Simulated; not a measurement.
Working through energies of removing a hydrogen of CH7AlOSi, SMILES [AlH2][O]C[SiH3]

Computed with the program's Python interface.

The cells in order, each with its output:

In [1]:
```python
import dft as az
```

In [2]:
```python
def energy_of(molecule, charge=0, unpaired=0):
    calc = (
        molecule.calculation()
        .basis(gaussian="6-31G*")
        .functional("PBE0")
    )
    if charge:
        calc = calc.charge(charge)
    if unpaired:
        calc = calc.spin("collinear", total=unpaired)
    report = calc.run(threads=1, pin="off").report
    if report["published_state_doubts"]:
        print("  doubts:", report["published_state_doubts"])
    return report["free_energy_ev"]

def without(molecule, index):
    rest = az.Crystal.molecule()
    for i, site in enumerate(molecule.cartesian_sites):
        if i != index:
            rest = rest.atom(site.symbol, site.position_ang)
    return rest
```

In [3]:
```python
geometry_ang = [
    ("Al", [-0.507, 2.3274, -0.0058]),
    ("O", [-0.5344, 0.6188, 0.5937]),
    ("C", [0.1794, -0.1755, -0.3032]),
    ("Si", [0.2942, -1.9195, 0.3469]),
    ("H", [0.592, 3.3827, 0.4141]),
    ("H", [-1.708, 2.8679, -1.0147]),
    ("H", [-0.2226, -0.1899, -1.2981]),
    ("H", [1.3088, 0.1807, -0.3531]),
    ("H", [0.9989, -2.7638, -0.5228]),
    ("H", [0.8356, -1.959, 1.7101]),
    ("H", [-1.1714, -2.4268, 0.4534]),
]
system = az.Crystal.molecule()
for symbol, xyz in geometry_ang:
    system = system.atom(symbol, xyz)
```

In [4]:
```python
whole = energy_of(system, 0)
hydrogen = energy_of(az.Crystal.molecule().atom("H", (0, 0, 0)), 0, 1)
print(f"E(molecule) = {whole:.5f} eV, E(H) = {hydrogen:.5f} eV")
for index in [5, 7, 10]:
    radical = energy_of(without(system, index), 0, 1)
    print(f"H{index}: homolysis {23.060548 * (radical + hydrogen - whole):.1f} kcal/mol")
```
```text
E(molecule) = -17661.03935 eV, E(H) = -13.58146 eV
H5: homolysis 81.7 kcal/mol
H7: homolysis 92.7 kcal/mol
H10: homolysis 91.1 kcal/mol
```

Notes:
- Total energies depend on the basis set; only differences at equal settings carry meaning.
- The geometry is a force-field or estimated start, not a minimum of this method, and the basis set is short of its limit. All parts are taken at fixed geometry, without zero-point energy.
- Run time: 17 s on 1 thread of Arm Neoverse V2 (shared host), peak memory 0.27 GiB.

(Lines on the test bed's own set-up are left out of the output.)
